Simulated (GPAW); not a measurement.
Input of a GPAW 26.7.0 run:

The input run.py:

```python
from ase import Atoms
from ase.dft.bandgap import bandgap
from ase.io import write
from ase.units import GPa
from gpaw import GPAW, PW, setup_paths

setup_paths.insert(0, '.')

atoms = Atoms(['Ni', 'O', 'O'],
              cell=[[2.798781865, 0.0, 0.0],
                    [-1.3993909325, 2.4238161948, 0.0],
                    [0.0, 0.0, 4.618273]],
              scaled_positions=[[0.0, 0.0, 0.5],
                                [0.3333333333, 0.6666666667, 0.293961],
                                [0.6666666667, 0.3333333333, 0.706039]],
              pbc=True)
atoms.set_initial_magnetic_moments([1.0, 0.0, 0.0])

calc = GPAW(mode=PW(800),
            xc='PBEsol',
            kpts={'size': (11, 11, 6), 'gamma': True},
            occupations={'name': 'fermi-dirac', 'width': 0.05},
            nbands=26,
            convergence={'density': 1e-05, 'energy': 1e-05},
            maxiter=150,
            txt='gpaw.txt')
atoms.calc = calc
energy = atoms.get_potential_energy()
forces = atoms.get_forces()
stress = atoms.get_stress()
calc.write('gs.gpw')
write('result.traj', atoms)
print(f'Energy: {energy:.6f} eV')
print('Forces (eV/A):')
print(forces.round(4))
print('Stress (GPa):', (stress / GPa).round(3))
print('Moments:', calc.get_magnetic_moments().round(3))
print('Fermi level:', round(calc.get_fermi_level(), 4), 'eV')
print(f'Gap: {bandgap(calc)[0]:.4f} eV, direct: {bandgap(calc, direct=True)[0]:.4f} eV')
```

Potentials or basis: PAW data sets generated in the run's folder for this functional, pw.

Launch:

```bash
$ gpaw-setup -f PBEsol Ni O
$ OMP_NUM_THREADS=1 python run.py
```

(1) What does it give for the largest force?

(2) Predict the pressure.

(3) What does it give for the band gap on the k mesh?

(4) Estimate the net moment.

Answers

(1) 0.197 eV/Å.

(2) -0.9 GPa.

(3) 0.92 eV, indirect (least direct gap 1.18 eV).

(4) 0.00 μB per cell.

Caveat: the stock nickel data set gives pressures a few GPa off other programs; the run has no moments, though such compounds are often magnetic; a magnetic state may lie lower; an odd mesh through Γ misses points on the zone boundary, where band edges often lie.

Time and hardware: the PBEsol single point behind this (3 atoms in its input) took 2.1 min on one thread of Arm Neoverse V1. The host was shared with other jobs.
